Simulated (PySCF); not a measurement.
# C₂H₈F₂OSi₃: a tour of settings

Which settings matter for C₂H₈F₂OSi₃ (`F[C@H]1[Si@@H](O[SiH3])C[Si@@H]1F`), and how do bad ones show?

Computed with PySCF 2.14.0, with density-fitted response routines of our own, on a single molecule in the gas phase. Atoms count from 0, in the outputs and in this text.

1 further run of the same task is left out (set aside as unsound or not needed).

### Step 1. The molecule as given

16 atoms, charge 0, multiplicity 1; geometry from: GFN2-xTB.

Bonds of the start (Å): F0–C1 1.40, C1–Si2 1.94, Si2–O3 1.61, O3–Si4 1.63, Si2–C5 1.92, C5–Si6 1.91, Si6–F7 1.62, Si6–C1 1.92, C1–H8 1.09, Si2–H9 1.46, Si4–H10 1.46, Si4–H11 1.46, Si4–H12 1.46, C5–H13 1.09, C5–H14 1.09, Si6–H15 1.45.

### Step 2. Nuclear shieldings: HF/6-31G

The job: settings as JSON, then the geometry in Å.

```
{"job": {"kind": "nmr", "xc": "HF", "basis": "6-31G", "pop": true, "scf": {"aux": "def2-universal-jkfit"}}, "charge": 0, "multiplicity": 1}
F     -0.151771    -1.701658     1.345932
C     -0.925573    -0.557041     1.141895
Si     0.080200     1.016836     0.619667
O      1.573391     0.616541     0.162951
Si     2.665531    -0.532802    -0.232085
C     -1.103998     1.161699    -0.882955
Si    -1.929852    -0.513204    -0.498666
F     -3.513472    -0.333369    -0.198645
H     -1.527292    -0.453581     2.047815
H      0.231186     2.103890     1.575570
H      3.063445    -1.204580     0.999037
H      2.048424    -1.446055    -1.192738
H      3.735814     0.263675    -0.828520
H     -1.793868     1.999241    -0.823175
H     -0.610505     1.233985    -1.847709
H     -1.849257    -1.644632    -1.399784
```

Level: GIAO HF/6-31G NMR shielding, non-relativistic, gas phase.

On the command line:

```
$ OMP_NUM_THREADS=1 python probes_run.py task.json out
```

One launch serves the whole session: the jobs run in the order shown.

The log of the run:

```text
final grid: 135592 points
cycle   1  E = -1220.5672524995  dE =  1.219e+00  |g| = 8.237e-01  |ddm| = 3.654e+00
cycle   2  E = -1220.6805946130  dE = -1.133e-01  |g| = 5.468e-01  |ddm| = 1.311e+00
cycle   3  E = -1220.7340782103  dE = -5.348e-02  |g| = 5.568e-02  |ddm| = 4.365e-01
cycle   4  E = -1220.7355728017  dE = -1.495e-03  |g| = 1.366e-02  |ddm| = 1.329e-01
cycle   5  E = -1220.7356368895  dE = -6.409e-05  |g| = 5.732e-03  |ddm| = 2.165e-02
cycle   6  E = -1220.7356484280  dE = -1.154e-05  |g| = 1.374e-03  |ddm| = 9.538e-03
cycle   7  E = -1220.7356496688  dE = -1.241e-06  |g| = 4.283e-04  |ddm| = 3.676e-03
cycle   8  E = -1220.7356497573  dE = -8.856e-08  |g| = 1.249e-04  |ddm| = 9.226e-04
cycle   9  E = -1220.7356497665  dE = -9.139e-09  |g| = 2.912e-05  |ddm| = 3.079e-04
cycle  10  E = -1220.7356497671  dE = -5.964e-10  |g| = 1.069e-05  |ddm| = 7.338e-05
converged SCF energy = -1220.7356497671

GIAO shielding tensors (ppm)
atom      isotropic    diamagn.    paramagn.     s11        s22        s33       span
  0 F      520.739     473.854      46.885    446.887    550.218    565.112    118.225
  1 C      120.354     257.812    -137.458     71.345    114.634    175.083    103.738
  2 Si     483.056     875.834    -392.778    450.482    485.206    513.481     63.000
  3 O      367.192     415.229     -48.037    289.076    393.447    419.054    129.977
  4 Si     504.399     876.068    -371.670    471.515    478.197    563.484     91.969
  5 C      199.911     263.464     -63.552    180.507    205.289    213.938     33.431
  6 Si     444.824     874.686    -429.862    418.240    439.926    476.305     58.065
  7 F      432.060     469.959     -37.899    395.650    422.973    477.557     81.907
  8 H       28.092      31.345      -3.253     25.170     28.687     30.420      5.250
  9 H       28.216      30.112      -1.896     23.484     25.963     35.201     11.717
 10 H       28.559      29.199      -0.640     24.226     26.997     34.454     10.228
 11 H       28.757      29.460      -0.703     24.037     28.413     33.822      9.786
 12 H       28.303      29.452      -1.149     23.360     26.607     34.941     11.580
 13 H       33.105      31.400       1.705     27.984     29.645     41.686     13.702
 14 H       32.927      32.214       0.714     27.871     29.825     41.087     13.217
 15 H       28.081      30.048      -1.967     24.010     26.798     33.435      9.425
```

Run time: 20 s. Hardware: 1 thread, shared host.

The references, computed at this level on geometries of the same kind, shield at (ppm): ¹H TMS 33.69, ¹³C TMS 208.5, ²⁹Si TMS 485.9, ¹⁹F CFCl3 248.7, ¹⁷O H2O 326.4. Their shielding less the atom's gives the shift. The references are single molecules in the gas phase, so shifts against H2O, NH3, PH3, H3PO4 or CFCl3 are not on the usual liquid scales and can be off by tens of ppm. Atoms listed in one row are averaged.

| atoms | environment | σ (ppm) | δ (ppm) |
| --- | --- | --- | --- |
| C1 | sp3 CH bonded to F and 2 Si | 120.4 | 88.1 |
| C5 | sp3 CH2 bonded to 2 Si | 199.9 | 8.6 |
| H15 | hydrogen on a silicon bonded to 2 C, F, in a 4-membered ring | 28.08 | 5.61 |
| H8 | hydrogen on an sp3 CH bonded to F and 2 Si | 28.09 | 5.59 |
| H9 | hydrogen on a silicon bonded to 2 C, O, in a 4-membered ring | 28.22 | 5.47 |
| H10, H11, H12 | hydrogen on a silicon bonded to O | 28.54 | 5.15 |
| H14 | hydrogen on an sp3 CH2 bonded to 2 Si | 32.93 | 0.76 |
| H13 | hydrogen on an sp3 CH2 bonded to 2 Si | 33.11 | 0.58 |
| F7 | fluorine bonded to Si | 432.1 | -183.4 |
| F0 | fluorine on an sp3 carbon | 520.7 | -272.0 |
| Si6 | silicon bonded to 2 C, F, H, in a 4-membered ring | 444.8 | 41.1 |
| Si2 | silicon bonded to 2 C, O, H, in a 4-membered ring | 483.1 | 2.9 |
| Si4 | silicon bonded to O, 3 H | 504.4 | -18.5 |
| O3 | oxygen bonded to 2 Si | 367.2 | -40.8 |

Charges from the same density, by scheme (e):

| atoms | Mulliken | IAO | Hirshfeld | ESP fit |
| --- | --- | --- | --- | --- |
| F0 | -0.44 | -0.35 | -0.18 | -0.33 |
| C1 | -0.55 | -0.42 | -0.14 | -0.21 |
| Si2 | 1.60 | 1.18 | 0.52 | 0.99 |
| O3 | -1.23 | -0.91 | -0.44 | -0.75 |
| Si4 | 1.26 | 0.92 | 0.47 | 0.91 |
| C5 | -1.19 | -0.89 | -0.29 | -0.96 |
| Si6 | 1.47 | 1.23 | 0.53 | 1.13 |
| F7 | -0.59 | -0.57 | -0.30 | -0.52 |

Mayer bond orders: F0–C1 0.63, C1–Si2 0.72, Si2–O3 0.61, O3–Si4 0.50, Si2–C5 0.78, C5–Si6 0.82, Si6–F7 0.66, Si6–C1 0.76.

Ring of atoms C1, Si2, C5, Si6: NICS(0) -0.9, NICS(1) -1.7, NICS(1)zz 3.5 ppm (means of both faces; NICS(1) differs between them: -3.2 and -0.1).

### Step 3. Indirect couplings: BP86/def2-SVPD

The job, as its differences from that of step 2:

```diff
@@ -1,2 +1,2 @@
-{"job": {"kind": "nmr", "xc": "HF", "basis": "6-31G", "pop": true, "scf": {"aux": "def2-universal-jkfit"}}, "charge": 0, "multiplicity": 1}
+{"job": {"kind": "j", "xc": "BP86", "basis": "def2-SVPD"}, "charge": 0, "multiplicity": 1}
 F     -0.151771    -1.701658     1.345932
```

Level: BP86/def2-SVPD indirect spin-spin coupling, non-relativistic, gas phase.

The log of the run:

```text
coarse grid: 15264 points
cycle   1  E = -1223.6238007758  dE =  7.834e-01  |g| = 1.101e+00  |ddm| = 5.822e+00
cycle   2  E = -1222.6651077893  dE =  9.587e-01  |g| = 2.433e+00  |ddm| = 3.531e+00
cycle   3  E = -1223.8358370443  dE = -1.171e+00  |g| = 3.197e-01  |ddm| = 2.665e+00
cycle   4  E = -1223.8569333916  dE = -2.110e-02  |g| = 1.417e-01  |ddm| = 6.050e-01
cycle   5  E = -1223.8616153748  dE = -4.682e-03  |g| = 2.707e-02  |ddm| = 2.066e-01
cycle   6  E = -1223.8617907113  dE = -1.753e-04  |g| = 1.096e-02  |ddm| = 5.936e-02
cycle   7  E = -1223.8618147269  dE = -2.402e-05  |g| = 2.885e-03  |ddm| = 1.633e-02
cycle   8  E = -1223.8618163678  dE = -1.641e-06  |g| = 9.217e-04  |ddm| = 5.168e-03
final grid: 135592 points
cycle   9  E = -1224.0788937478  dE = -3.401e-05  |g| = 9.200e-03  |ddm| = 1.108e-01
cycle  10  E = -1224.0788326710  dE =  6.108e-05  |g| = 2.010e-02  |ddm| = 2.766e-02
cycle  11  E = -1224.0789090645  dE = -7.639e-05  |g| = 1.104e-03  |ddm| = 2.005e-02
cycle  12  E = -1224.0789092510  dE = -1.865e-07  |g| = 4.852e-04  |ddm| = 1.752e-03
cycle  13  E = -1224.0789092917  dE = -4.067e-08  |g| = 8.634e-05  |ddm| = 5.329e-04
cycle  14  E = -1224.0789092931  dE = -1.403e-09  |g| = 3.617e-05  |ddm| = 1.496e-04
cycle  15  E = -1224.0789092934  dE = -3.031e-10  |g| = 6.884e-06  |ddm| = 6.258e-05
converged SCF energy = -1224.0789092934

Indirect spin-spin couplings (Hz)
  i      j    bonds     total        FC       PSO       DSO        SD
  0 F    1 C    1   -406.480  -472.296    43.539     1.022    21.255
  0 F    2 Si   2    -26.549   -31.324     6.426    -0.060    -1.591
  0 F    3 O    3      1.221     1.584    -0.351    -0.089     0.078
  0 F    4 Si   4     -6.404    -6.335     0.003    -0.107     0.035
  0 F    5 C    3     30.194    32.560    -2.334    -0.187     0.155
  0 F    6 Si   2    -40.156   -44.256     4.843    -0.065    -0.677
  0 F    7 F    3      7.259    12.681   -13.244    -0.867     8.689
  0 F    8 H    2     62.152    48.066    16.115    -0.308    -1.720
  0 F    9 H    3      1.598     2.571     0.053    -1.035     0.008
  0 F   10 H    5      4.213     3.854    -0.775     0.980     0.154
  0 F   11 H    5      2.357     2.131    -0.751     0.831     0.146
  0 F   12 H    5      1.798     2.564     0.248    -1.037     0.022
  0 F   13 H    4     -6.180    -4.885     0.006    -1.365     0.064
  0 F   14 H    4     13.035    14.227    -0.005    -0.886    -0.302
  0 F   15 H    3      6.192     5.731     0.428     0.216    -0.183
  1 C    2 Si   1    -45.389   -44.002    -0.146    -0.173    -1.068
  1 C    3 O    2     -1.841    -1.956     0.129    -0.015         -
  1 C    4 Si   3     -0.278    -0.288     0.002     0.004     0.003
  1 C    5 C    2     44.942    45.077    -0.212     0.077         -
  1 C    6 Si   1    -52.017   -51.397     0.545    -0.171    -0.994
  1 C    7 F    2     24.390    22.544     0.907     0.012     0.927
  1 C    8 H    1    170.893   170.024    -0.465     1.334         -
  1 C    9 H    2     11.832    11.945     0.001    -0.115         -
  1 C   10 H    4      0.389     0.366     0.028    -0.005         -
  1 C   13 H    3     -0.324    -0.201    -0.025    -0.098         -
  1 C   14 H    3      9.862    10.052     0.033    -0.223         -
  1 C   15 H    2      7.048     7.304    -0.105    -0.151         -
  2 Si   3 O    1    -21.529   -16.335    -5.475     0.087     0.193
  2 Si   4 Si   2     -1.323    -1.394    -0.011    -0.044     0.125
  2 Si   5 C    1    -45.728   -46.099     1.298    -0.142    -0.785
  2 Si   6 Si   2      0.476     0.153     0.085     0.039     0.199
  2 Si   7 F    3    -23.130   -24.234     1.324     0.134    -0.353
  2 Si   8 H    2      3.579     3.983    -0.193    -0.038    -0.173
  2 Si   9 H    1   -195.697  -196.379     1.346    -0.481    -0.183
  2 Si  10 H    3     -0.053    -0.095    -0.060     0.123    -0.021
  2 Si  11 H    3      0.100     0.069    -0.041     0.080    -0.007
  2 Si  12 H    3     -4.065    -4.062    -0.187     0.251    -0.067
  2 Si  13 H    2      5.559     5.674     0.090    -0.017    -0.187
  2 Si  14 H    2      5.583     5.743    -0.007    -0.001    -0.152
  2 Si  15 H    3     -3.175    -3.410    -0.002     0.198     0.040
  3 O    4 Si   1    -18.500   -14.941    -3.996     0.069     0.369
  3 O    5 C    2     -4.859    -4.832    -0.019    -0.008         -
  3 O    6 Si   3      0.301     0.212     0.034    -0.003     0.058
  3 O    7 F    4     -1.165    -1.338     0.071     0.148    -0.048
  3 O    8 H    3     -0.856    -1.015    -0.012     0.171         -
  3 O    9 H    2    -15.421   -15.519     0.049     0.048         -
  3 O   10 H    2     -6.663    -6.681    -0.059     0.077         -
  3 O   11 H    2     -5.289    -5.306    -0.063     0.080         -
  3 O   12 H    2    -12.794   -12.773    -0.039     0.019         -
  3 O   13 H    3     -2.472    -2.579    -0.055     0.162         -
  3 O   14 H    3     -1.923    -1.854     0.044    -0.114         -
  3 O   15 H    4     -0.532    -0.561    -0.009     0.039         -
  4 Si   5 C    3      0.015     0.012    -0.028     0.020     0.011
  4 Si   7 F    5      0.216     0.059    -0.021     0.164     0.014
  4 Si   9 H    3     -2.758    -2.810    -0.160     0.269    -0.058
  4 Si  10 H    1   -175.197  -175.820     1.091    -0.303    -0.164
  4 Si  11 H    1   -164.114  -164.688     1.011    -0.318    -0.120
  4 Si  12 H    1   -167.746  -168.358     1.029    -0.285    -0.132
  5 C    6 Si   1    -44.836   -45.512     1.535    -0.140    -0.719
  5 C    7 F    2     22.546    21.574    -0.506    -0.089     1.567
  5 C    8 H    3      2.389     2.512     0.050    -0.174         -
  5 C    9 H    2     13.021    13.326    -0.056    -0.248         -
  5 C   10 H    4      0.342     0.479     0.105    -0.242         -
  5 C   13 H    1    152.413   149.900     1.520     0.992         -
  5 C   14 H    1    157.036   154.580     1.464     0.992         -
  5 C   15 H    2      9.294     9.600    -0.040    -0.266         -
  6 Si   7 F    1    467.174   417.808    55.909    -0.335    -6.208
  6 Si   8 H    2      5.726     6.033    -0.157    -0.018    -0.131
  6 Si   9 H    3    -11.724   -12.010     0.012     0.244     0.029
  6 Si  11 H    5     -0.354    -0.260     0.031    -0.140     0.014
  6 Si  13 H    2      6.965     7.137    -0.019     0.002    -0.156
  6 Si  14 H    2      3.960     4.030     0.130     0.002    -0.201
  6 Si  15 H    1   -199.455  -200.304     1.601    -0.484    -0.269
  7 F    8 H    3      4.487     4.090     0.205     0.464    -0.272
  7 F    9 H    4     11.019    11.817     0.017    -0.751    -0.064
  7 F   10 H    6     -0.459     0.065     0.233    -0.753    -0.004
  7 F   11 H    6     -0.256     0.367    -0.016    -0.575    -0.031
  7 F   12 H    6     -0.330     0.273     0.242    -0.830    -0.015
  7 F   13 H    3      7.118     7.311    -0.307     0.367    -0.252
  7 F   14 H    3      9.315    10.158     0.406    -1.291     0.042
  7 F   15 H    2     55.758    57.827    -0.261    -1.046    -0.762
  8 H    9 H    3      1.104     1.023    -0.054     0.135         -
  8 H   11 H    5     -0.354    -0.039     0.678    -0.994         -
  8 H   12 H    5     -0.533     0.098     0.628    -1.258         -
  8 H   13 H    4      3.488     3.672     0.360    -0.545         -
  8 H   14 H    4     -2.812    -2.048     1.033    -1.796         -
  8 H   15 H    3     -0.742     0.274     0.727    -1.743         -
  9 H   10 H    4     -0.446    -0.139     0.285    -0.592         -
  9 H   11 H    4     -0.691     0.224     0.632    -1.547         -
  9 H   12 H    4     -0.524    -0.118     0.417    -0.824         -
  9 H   13 H    3      1.485     1.542    -0.005    -0.052         -
  9 H   14 H    3     -0.598     0.301     0.654    -1.552         -
  9 H   15 H    4      1.774     2.921     0.583    -1.730         -
 10 H   11 H    2      8.460    10.100     0.428    -2.069         -
 10 H   12 H    2      8.734    10.490     0.517    -2.273         -
 10 H   13 H    5     -0.604    -0.043     0.589    -1.150         -
 10 H   14 H    5     -0.571    -0.011     0.397    -0.957         -
 10 H   15 H    6     -0.218    -0.019     0.179    -0.378         -
 11 H   12 H    2      7.866     9.531     0.477    -2.142         -
 11 H   13 H    5     -0.297    -0.042     0.513    -0.767         -
 11 H   14 H    5      0.424     0.009    -0.390     0.804         -
 11 H   15 H    6      0.672     0.061    -0.462     1.072         -
 12 H   13 H    5     -0.326     0.009     0.454    -0.789         -
 12 H   15 H    6     -0.365    -0.026     0.210    -0.549         -
 13 H   14 H    2    -14.396   -14.876     2.130    -1.650         -
 13 H   15 H    3      0.026     1.144     0.765    -1.883         -
 14 H   15 H    3      1.864     1.949     0.003    -0.088         -
```

Run time: 3 min. Hardware: 1 thread, shared host.

This basis has no tight s functions, so the Fermi-contact terms are rough.

A choice of the couplings up to four bonds, sorted by the number of bonds, with means over like pairs; isotopes 13C, 19F, 1H, 17O, 29Si:

| pair | bonds | J (Hz) | Fermi contact (Hz) | dihedral (°) |
| --- | --- | --- | --- | --- |
| Si6–F7 | 1 | 467.2 | 417.8 | – |
| F0–C1 | 1 | -406.5 | -472.3 | – |
| Si6–H15 | 1 | -199.5 | -200.3 | – |
| Si2–H9 | 1 | -195.7 | -196.4 | – |
| C1–H8 | 1 | 170.9 | 170.0 | – |
| Si4–H10 | 1 | -169.0 | -169.6 | – |
| C5–H14 | 1 | 157.0 | 154.6 | – |
| C5–H13 | 1 | 152.4 | 149.9 | – |
| C1–Si6 | 1 | -52.0 | -51.4 | – |
| F0–H8 | 2 | 62.2 | 48.1 | – |
| F7–H15 | 2 | 55.8 | 57.8 | – |
| C1–C5 | 2 | 44.9 | 45.1 | – |
| F0–Si6 | 2 | -40.2 | -44.3 | – |
| F0–Si2 | 2 | -26.5 | -31.3 | – |
| C1–F7 | 2 | 24.4 | 22.5 | – |
| C5–F7 | 2 | 22.5 | 21.6 | – |
| O3–H9 | 2 | -15.4 | -15.5 | – |
| H13–H14 | 2 | -14.4 | -14.9 | – |
| F0–C5 | 3 | 30.2 | 32.6 | – |
| Si2–F7 | 3 | -23.1 | -24.2 | – |
| Si6–H9 | 3 | -11.7 | -12.0 | – |
| C1–H14 | 3 | 9.9 | 10.1 | – |
| F7–H14 | 3 | 9.3 | 10.2 | -122 |
| F0–F7 | 3 | 7.3 | 12.7 | 122 |
| F7–H13 | 3 | 7.1 | 7.3 | 1 |
| F0–H15 | 3 | 6.2 | 5.7 | 1 |
| F7–H8 | 3 | 4.5 | 4.1 | 0 |
| F0–H14 | 4 | 13.0 | 14.2 | – |
| F7–H9 | 4 | 11.0 | 11.8 | – |
| F0–Si4 | 4 | -6.4 | -6.3 | – |
| F0–H13 | 4 | -6.2 | -4.9 | – |
| H8–H13 | 4 | 3.5 | 3.7 | – |
| H8–H14 | 4 | -2.8 | -2.0 | – |
| H9–H15 | 4 | 1.8 | 2.9 | – |
| O3–F7 | 4 | -1.2 | -1.3 | – |

The spin-dipole term was solved for some atoms only; pairs without it lack that part.

The response was solved for the nuclei of C, F, H, Si alone, so couplings that need other nuclei can be missing.

Quadrupole couplings from the field gradients of the same density:

| atom | isotope | eQq/h (MHz) | η |
| --- | --- | --- | --- |
| O3 | 17O | -5.478 | 0.18 |

Shifts (HF/6-31G, unscaled) and these couplings together give the proton spectrum at 400 MHz below.

¹H NMR δ 5.61 (ddt, J = 55.8, 6.2, 1.8 Hz, 1H), 5.59 (m, 1H), 5.47 (m, 1H), 5.15 (d, J = 2.8 Hz, 3H), 0.76 (m, 1H), 0.58 (m, 1H).

[end of part 1 of 2]
